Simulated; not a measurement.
# GeSbTe3: random packings, part 2 of 2

The task, for GeSbTe3: see where random packings of this composition relax to.

DFT PBE, scalar-relativistic, plane waves, PAW. The steps go on from the part before.

**3. Single point of the final cell**

The relaxation was cut short, so this is its last accepted step.

input.yaml

```yaml
crystal:
  lattice:
    - [7.699613, 0.14382, -0.008377]
    - [0.133688, 9.337431, 1.046765]
    - [-0.007292, 1.075319, 7.828513]
  atoms:
    - { symbol: Ge, position: [0.6685161813, 0.3951225959, 0.5385031176] }
    - { symbol: Ge, position: [0.8181892977, 0.0967818274, 0.3733361591] }
    - { symbol: Ge, position: [0.7005167041, 0.493594797, 0.9714868676] }
    - { symbol: Sb, position: [0.0620443411, 0.703428742, 0.1569195842] }
    - { symbol: Sb, position: [0.3055556952, 0.2459652312, 0.2025556442] }
    - { symbol: Sb, position: [0.5675422822, 0.865424176, 0.1677213148] }
    - { symbol: Te, position: [0.7067019538, 0.1634537802, 0.0352588481] }
    - { symbol: Te, position: [0.4402254215, 0.5508355297, 0.7221332872] }
    - { symbol: Te, position: [0.1242247609, 0.4550813719, 0.9046346017] }
    - { symbol: Te, position: [0.0350211849, 0.2942311951, 0.4425137185] }
    - { symbol: Te, position: [0.4759792447, 0.5180380692, 0.2359481054] }
    - { symbol: Te, position: [0.5348251293, 0.1251822982, 0.5691425289] }
    - { symbol: Te, position: [0.90513649, 0.800039246, 0.4471584421] }
    - { symbol: Te, position: [0.7825437839, 0.8028092308, 0.901083674] }
    - { symbol: Te, position: [0.2424745261, 0.9541042274, 0.9789354835] }
basis:
  ecutwfc: 420
kpoints:
  mp_grid: { grid: [3, 4, 4] }
hamiltonian:
  xc: pbe
scf:
  occupations: { method: gaussian, width: 0.1 }
  n_extra_bands: 8
output:
  forces: true
  stress: true
  eigenvalues: true
  populations: true
  dos:
    method: { smearing: { sigma: 0.1, scheme: gaussian } }
    projected: true
    de: 0.02
```

Run with:

```
$ dft run input.yaml --threads 2 --pin off --max-ram 5120MiB --backend cpu --events-out ev --progress --plain --runs-dir out
```

The program printed:

```text
Warning: RAYON_NUM_THREADS=2 ignored (pool sized by the plan → 2); use --threads N
scf.n_extra_bands = 8 over 116 filled bands (N_el = 231.0): the run solves 124 bands
Engine: dft, x86_64-unknown-linux-gnu
Pseudopotentials: kind: paw
Pseudopotential: Ge, paw, valence charge 14, recommended cutoff 420 eV (normal), Ge.paw
Pseudopotential: Sb, paw, valence charge 15, recommended cutoff 420 eV (normal), Sb.paw
Pseudopotential: Te, paw, valence charge 16, recommended cutoff 420 eV (normal), Te.paw
Functional definition: PBE
  parameter kappa = 0.804
  parameter beta = 0.06672455060314922
  exchange = pbe_x(kappa = kappa, mu = beta*pi^2/3)
  correlation = pbe_c(beta = beta)
Crystal: 15 atoms, lattice volume = 554.008 Å³
Basis set: ecut = 420 eV, 10819 PW (Γ), exchange–correlation on 108×128×108 points (8 copies of the dense FFT grid, shifted against one another)
Bands: 124, of which v1, the nominal top of the filled ones, is band 116 counted from 1 (115 counted from 0)
Symmetry: 1 space group operations
Space group: P1 (ITA 1), of the structure as read, at distance tolerance 8.2e-5 Å
k-points: 26 of 48 (time reversal used)
Non-local potential: Ge, projectors of the file, l = 0: 2, l = 1: 2, l = 2: 3, l = 3: 1
Non-local potential: Sb, projectors of the file, l = 0: 2, l = 1: 2, l = 2: 2, l = 3: 2
Non-local potential: Te, projectors of the file, l = 0: 2, l = 1: 2, l = 2: 2, l = 3: 2
PAW form: soft (Blöchl's): semilocal exchange-correlation on the pseudo side does not see the compensation charge
PAW one-centre angular grid: Ge, 590 points (default); XC on 64 Gauss nodes
PAW one-centre angular grid: Sb, 590 points (default); XC on 64 Gauss nodes
PAW one-centre angular grid: Te, 590 points (default); XC on 64 Gauss nodes
Initial density: superposition of atomic densities (neutral atoms: chi_scale 0, normalization atom), corrected by the library's trained network
Initial wavefunctions: pseudopotential atomic-orbital guess
Functional: x = pbe(κ = 0.804, μ = 0.2195149727645171), c = pbe(β = 0.06672455060314922)
SCF iter   1: F=—  HF=-95157.824073 eV  |F-HF|=—  |Δ(HF+E_count)|=         —  Δρ=2.44e-3  dr2=1.37e-1  ethr=1.77e-3  ⟨swp⟩=6.0  Hψ=12631  notcnv=0
preconditioner: auto → LDOS  [metal: Δε(μ)=0.011 eV  Ē_g=6.590 eV  σ=0.100 eV  W_gap=0.06  n_scr=116 (ndim 8)  ℏωp=14.2 eV  f_vac=0.119  D(μ)=5.93/eV (n_scr^D=24)  β→1.0]
SCF iter   2: F=—  HF=-95157.805506 eV  |F-HF|=—  |Δ(HF+E_count)|=   1.86e-2  Δρ=1.45e-3  dr2=2.48e-2  ethr=5.92e-5  ⟨swp⟩=2.0  Hψ=5100  notcnv=0  defer=1
SCF iter   3: F=—  HF=-95157.800836 eV  |F-HF|=—  |Δ(HF+E_count)|=   4.67e-3  Δρ=7.17e-4  dr2=7.81e-3  ethr=1.08e-5  ⟨swp⟩=2.0  Hψ=6193  notcnv=0  defer=1
SCF iter   4: F=—  HF=-95157.799425 eV  |F-HF|=—  |Δ(HF+E_count)|=   1.41e-3  Δρ=2.67e-4  dr2=1.01e-3  ethr=3.38e-6  ⟨swp⟩=2.0  Hψ=6022  notcnv=0  defer=1
SCF iter   5: F=—  HF=-95157.799264 eV  |F-HF|=—  |Δ(HF+E_count)|=   1.61e-4  Δρ=1.20e-4  dr2=1.37e-4  ethr=4.36e-7  ⟨swp⟩=2.0  Hψ=3905  notcnv=0  defer=1
SCF iter   6: F=—  HF=-95157.799246 eV  |F-HF|=—  |Δ(HF+E_count)|=   1.83e-5  Δρ=5.36e-5  dr2=2.66e-5  ethr=5.94e-8  ⟨swp⟩=2.0  Hψ=6181  notcnv=0  defer=1
SCF iter   7: F=—  HF=-95157.799378 eV  |F-HF|=—  |Δ(HF+E_count)|=   1.32e-4  Δρ=1.80e-5  dr2=2.70e-6  ethr=1.15e-8  ⟨swp⟩=2.0  Hψ=6230  notcnv=0
SCF iter   8: F=—  HF=-95157.799377 eV  |F-HF|=—  |Δ(HF+E_count)|=   3.66e-7  Δρ=5.89e-6  dr2=2.72e-7  ethr=1.17e-9  ⟨swp⟩=2.0  Hψ=6162  notcnv=0
SCF iter   9: F=-95157.799377 eV  HF=-95157.799377 eV  |F-HF|=2.65e-9  |Δ(HF+E_count)|=   2.94e-9  Δρ=2.04e-6  dr2=3.02e-8  ethr=4.33e-11  ⟨swp⟩=10.3  Hψ=15656  notcnv=0
SCF 1 converged in 9 iterations: F = -95157.799377 eV  dr2 = 3.02e-8
SCF converged after 9 iterations
Free energy (F): -95157.799377 eV
Harris-Foulkes:  -95157.799377 eV  (|F-HF|=2.65e-9)
Internal energy: -95157.769422 eV  (E = F + TS)
E sigma→0 (E₀):  -95157.784400 eV
Entropy (-TS):   -0.029955 eV (-1.997 meV/atom)
Fermi energy:    6.891749 eV
--- Per-component energies (eV) ---
  E_band       = -3833.242020
  E_kinetic    = 2564.146992
  E_local      = -28507.898451  (includes V_loc(G=0)·N_el)
  E_nonlocal   = -463.282552
  E_hartree    = 14898.298183
  E_xc         = -1753.329177
  E_vxc        = -1408.658837  (∫ρ·V_xc dr)
  E_paw        = -61731.493768  (= ΣΔE_a)
  E_vpaw       = -5814.143874  (= ΣTr[D̂ρ^β])
  E_aug_tail   = -0.000770  (compensation charges beyond the density's cutoff)
  E_ewald      = -20164.209880
  E_smearing   = -0.029955  (= −TS)
  E_closure    = -0.000000  (closes the sum)
  Σ components = -95157.799377   (vs F -95157.799377, Δ=0.00e0)
--- Forces (eV/Å), atoms counted from 1 ---
  atom   1  Ge    -0.01156845     0.06513802     0.02715152
  atom   2  Ge     0.01757580    -0.09924556    -0.08119302
  atom   3  Ge     0.01772421     0.15671003     0.03340509
  atom   4  Sb     0.01911246    -0.09421669    -0.05301568
  atom   5  Sb    -0.03487340    -0.04332196    -0.04690767
  atom   6  Sb    -0.12621859     0.23969311     0.10438274
  atom   7  Te     0.00884820    -0.13896707     0.13521347
  atom   8  Te    -0.00924420    -0.02717330    -0.02322516
  atom   9  Te     0.09468935    -0.04821406    -0.04881075
  atom  10  Te     0.01262872     0.10280372    -0.00849458
  atom  11  Te    -0.01312513    -0.03564712     0.03854466
  atom  12  Te    -0.08140794    -0.04827311    -0.04812237
  atom  13  Te     0.00081404     0.03134634     0.05026062
  atom  14  Te     0.00425650    -0.15374776    -0.06988136
  atom  15  Te     0.10077923     0.09310041    -0.00930960
  max |Σ_I F_I| component: 1.50e-5 eV/Å
--- Stress (GPa, compression-positive) ---
       -0.041440       0.134007      -0.045262
        0.134007       0.160635       0.165805
       -0.045262       0.165805       0.162683
  P = ⅓ Tr σ = 0.0940 GPa (0.940 kbar)
--- Band table (eV; the first three rows and the last of 26) ---
  k-point 0: bands = ["-30.5036", "-30.5002", "-30.4960", "-30.4938", "-30.4739", "-30.4522", "-30.4469", "-30.4458", "-30.4203", "-30.4126", "-30.4060", "-30.3888", "-30.3436", "-30.2988", "-30.2917", "-30.2338", "-30.2259", "-30.1981", "-30.1691", "-30.1668", "-30.0937", "-30.0913", "-30.0900", "-30.0886", "-30.0821", "-30.0784", "-30.0673", "-30.0365", "-30.0336", "-30.0274", "-30.0118", "-29.9790", "-29.9735", "-29.9705", "-29.9601", "-29.9523", "-29.9290", "-29.9278", "-29.9240", "-29.9132", "-29.9070", "-29.8949", "-29.8841", "-29.8118", "-29.7997", "-22.8820", "-22.8760", "-22.8582", "-22.8465", "-22.8445", "-22.8411", "-22.8408", "-22.8353", "-22.8262", "-22.8237", "-22.8225", "-22.8201", "-22.8097", "-22.7954", "-22.7917", "-18.2738", "-18.2691", "-18.2669", "-18.2596", "-18.2560", "-18.1721", "-18.1666", "-18.1528", "-18.1462", "-18.1380", "-18.1112", "-18.1043", "-18.0823", "-18.0753", "-18.0705", "-6.2047", "-5.4113", "-5.1311", "-4.7287", "-4.4795", "-4.3554", "-4.2175", "-4.1646", "-3.7340", "-2.6693", "-2.2650", "-1.8386", "-1.2670", "-1.1319", "-0.4026", "1.9336", "2.1575", "2.4136", "2.6524", "3.0163", "3.1229", "3.3517", "3.4079", "3.5264", "3.7878", "3.9462", "3.9919", "4.1599", "4.5115", "4.5675", "4.6834", "4.8225", "5.0296", "5.1350", "5.2912", "5.4575", "5.5604", "5.8543", "5.9070", "6.1856", "6.6101", "7.3038", "7.5131", "7.7436", "7.9198", "8.1334", "8.2764", "8.3781", "8.5014"]
  k-point 1: bands = ["-30.5036", "-30.5002", "-30.4960", "-30.4938", "-30.4739", "-30.4522", "-30.4468", "-30.4459", "-30.4203", "-30.4126", "-30.4060", "-30.3888", "-30.3436", "-30.2988", "-30.2917", "-30.2338", "-30.2259", "-30.1981", "-30.1691", "-30.1668", "-30.0937", "-30.0913", "-30.0901", "-30.0886", "-30.0821", "-30.0784", "-30.0673", "-30.0365", "-30.0336", "-30.0274", "-30.0118", "-29.9790", "-29.9735", "-29.9705", "-29.9601", "-29.9523", "-29.9290", "-29.9278", "-29.9240", "-29.9133", "-29.9070", "-29.8949", "-29.8841", "-29.8118", "-29.7997", "-22.8820", "-22.8760", "-22.8582", "-22.8465", "-22.8445", "-22.8411", "-22.8408", "-22.8353", "-22.8262", "-22.8237", "-22.8225", "-22.8201", "-22.8097", "-22.7954", "-22.7917", "-18.2738", "-18.2691", "-18.2669", "-18.2596", "-18.2560", "-18.1721", "-18.1666", "-18.1528", "-18.1462", "-18.1380", "-18.1112", "-18.1043", "-18.0823", "-18.0753", "-18.0705", "-6.1331", "-5.3890", "-5.2284", "-4.8160", "-4.4953", "-4.3811", "-4.1979", "-4.1173", "-3.7436", "-2.6731", "-2.3162", "-1.7623", "-1.1982", "-1.1000", "-0.2816", "2.0230", "2.2457", "2.4942", "2.6389", "2.8691", "3.0576", "3.1804", "3.4002", "3.4966", "3.7225", "3.9143", "4.1056", "4.1712", "4.3507", "4.4862", "4.6879", "4.7752", "4.9934", "5.1311", "5.3150", "5.4649", "5.6374", "5.7072", "5.9191", "6.1846", "6.5563", "7.3097", "7.4674", "7.6823", "7.8680", "8.1562", "8.3480", "8.5297", "8.7391"]
  k-point 2: bands = ["-30.5036", "-30.5002", "-30.4959", "-30.4938", "-30.4739", "-30.4522", "-30.4465", "-30.4462", "-30.4203", "-30.4127", "-30.4060", "-30.3888", "-30.3436", "-30.2988", "-30.2917", "-30.2338", "-30.2259", "-30.1981", "-30.1691", "-30.1668", "-30.0937", "-30.0913", "-30.0901", "-30.0886", "-30.0821", "-30.0784", "-30.0673", "-30.0365", "-30.0336", "-30.0274", "-30.0118", "-29.9790", "-29.9735", "-29.9705", "-29.9601", "-29.9523", "-29.9290", "-29.9278", "-29.9240", "-29.9132", "-29.9070", "-29.8949", "-29.8841", "-29.8118", "-29.7997", "-22.8820", "-22.8760", "-22.8582", "-22.8465", "-22.8445", "-22.8411", "-22.8408", "-22.8353", "-22.8262", "-22.8237", "-22.8225", "-22.8201", "-22.8097", "-22.7954", "-22.7917", "-18.2738", "-18.2691", "-18.2669", "-18.2596", "-18.2560", "-18.1721", "-18.1666", "-18.1528", "-18.1462", "-18.1380", "-18.1113", "-18.1043", "-18.0823", "-18.0753", "-18.0705", "-6.0351", "-5.4362", "-5.2953", "-4.8766", "-4.4817", "-4.3859", "-4.2235", "-4.0910", "-3.7546", "-2.6762", "-2.3561", "-1.6864", "-1.1396", "-1.0593", "-0.1580", "2.2411", "2.3465", "2.5086", "2.5814", "2.8041", "3.0174", "3.0754", "3.1921", "3.3897", "3.4680", "3.9285", "4.1103", "4.2756", "4.3263", "4.5921", "4.7249", "4.7692", "4.8996", "5.1424", "5.3690", "5.5076", "5.6109", "5.6869", "5.7942", "6.0246", "6.6275", "7.3119", "7.4978", "7.6579", "7.8331", "8.2632", "8.4248", "8.4779", "8.7291"]
  k-point 25: bands = ["-30.5036", "-30.5002", "-30.4960", "-30.4938", "-30.4739", "-30.4522", "-30.4468", "-30.4459", "-30.4203", "-30.4126", "-30.4060", "-30.3888", "-30.3436", "-30.2988", "-30.2917", "-30.2338", "-30.2259", "-30.1981", "-30.1691", "-30.1668", "-30.0937", "-30.0913", "-30.0901", "-30.0886", "-30.0821", "-30.0784", "-30.0673", "-30.0365", "-30.0336", "-30.0274", "-30.0118", "-29.9790", "-29.9735", "-29.9705", "-29.9601", "-29.9522", "-29.9290", "-29.9278", "-29.9240", "-29.9132", "-29.9070", "-29.8949", "-29.8841", "-29.8118", "-29.7997", "-22.8820", "-22.8760", "-22.8582", "-22.8466", "-22.8445", "-22.8411", "-22.8408", "-22.8353", "-22.8262", "-22.8236", "-22.8225", "-22.8201", "-22.8097", "-22.7954", "-22.7917", "-18.2738", "-18.2691", "-18.2669", "-18.2596", "-18.2560", "-18.1721", "-18.1666", "-18.1528", "-18.1462", "-18.1380", "-18.1112", "-18.1043", "-18.0823", "-18.0753", "-18.0705", "-5.9250", "-5.4999", "-5.1360", "-4.9350", "-4.8062", "-4.3706", "-4.2982", "-4.0972", "-3.7969", "-2.3637", "-2.0742", "-1.7846", "-1.2228", "-0.8864", "-0.4022", "2.0355", "2.2997", "2.3682", "2.7086", "2.7894", "2.9440", "3.1601", "3.3721", "3.5211", "3.7885", "3.9054", "3.9615", "4.1911", "4.2944", "4.3709", "4.5081", "4.7347", "4.9503", "5.1132", "5.3640", "5.4274", "5.5356", "5.7794", "5.9387", "6.1183", "6.7791", "7.3631", "7.6857", "7.7837", "8.0609", "8.1512", "8.4171", "8.5475", "8.6903"]
--- Löwdin populations: 15 sites ---
  site symbol       q [e]
     0     Ge     14.0748
     1     Ge     13.9990
     2     Ge     14.0974
     3     Sb     14.7068
     4     Sb     14.7076
     5     Sb     14.7293
     6     Te     16.0179
     7     Te     15.8988
     8     Te     16.0485
     9     Te     16.0477
    10     Te     15.8843
    11     Te     16.0094
    12     Te     16.1359
    13     Te     15.9097
    14     Te     16.1173
  spilling = 0.002665 (of n_electrons = 231.000000)
```

It took 4.6 min on 2 threads of Intel Xeon at 2.50GHz (Skylake/Cascade Lake), shared host; peak memory 1.9 GiB.

Site by site:

```csv
atom,Löwdin electrons
Ge1,14.07
Ge2,14.00
Ge3,14.10
Sb4,14.71
Sb5,14.71
Sb6,14.73
Te7,16.02
Te8,15.90
Te9,16.05
Te10,16.05
Te11,15.88
Te12,16.01
Te13,16.14
Te14,15.91
Te15,16.12
```

The Löwdin counts miss 0.62 of the 231 electrons, which the atomic orbitals do not span, so they are no charges.

States per atom in windows of 1 eV from the Fermi level (dos.tsv, pdos.tsv; Gaussians of 0.1 eV), as far up as the solved bands hold all states:

```csv
from,to,total,Te 5p,Sb 5p,Ge 4p,Ge 4s,Te 5s
-8,-7,0.308,0.061,0.005,0.003,0.142,0.074
-7,-6,0.002,0.000,0.000,0.000,0.001,0.001
-6,-5,0.021,0.012,0.005,0.003,0.000,0.000
-5,-4,0.604,0.354,0.140,0.084,0.005,0.013
-4,-3,0.743,0.452,0.144,0.104,0.008,0.019
-3,-2,0.893,0.595,0.126,0.117,0.012,0.022
-2,-1,0.786,0.617,0.057,0.055,0.018,0.012
-1,0,0.336,0.257,0.024,0.016,0.017,0.004
0,1,0.476,0.234,0.122,0.052,0.026,0.018
```

The projections are the largest ones alone and need not add up to the total; deeper states lie under the table's range.

In this step's main run the largest force is 0.29 eV/Å and the pressure 0.1 GPa.

Neighbours within 1.2 times the sum of the covalent radii:

```csv
atom → neighbour,mean count,mean length (Å),spread (Å)
Ge → Te,3.67,2.79,0.09
Sb → Te,3.33,2.95,0.12
Te → Ge,1.22,2.79,0.09
Te → Sb,1.11,2.95,0.12
Te → Te,0.22,2.88,0.00
```

Coordination numbers: Ge 3-fold × 1, 4-fold × 2; Sb 3-fold × 2, 4-fold × 1; Te 2-fold × 5, 3-fold × 3, 4-fold × 1.

Angles between such bonds (mean ± spread): 105 ± 19° at Ge, 97 ± 22° at Sb, 102 ± 22° at Te.

* formation energy from the elements (eV/atom): 0.016
* volume (Å³/atom): 36.93
* gap on the mesh (eV): 0.00

**4. Results**

The summary covers parts 1 to 2.

```
                                                                        quantity                                                                                            value
atoms packed at random at 1.08 times the crystal's volume (relaxation cut short)  formation energy from the elements 0.016 eV/atom; volume 36.93 Å³/atom; gap on the mesh 0.00 eV
```

**Reading.** Against the elements the formation energy is +0.02 eV/atom, near zero. In the last cell 2 of 3 Ge atoms have 4 neighbours. Where the relaxation was cut short, forces remain and the energy is an upper bound. Each cell is a single random draw in a small box, so another draw can give other numbers, unless the sites drawn are alike by symmetry. Spin-orbit coupling is left out, which matters for the bands of Sb, Te.
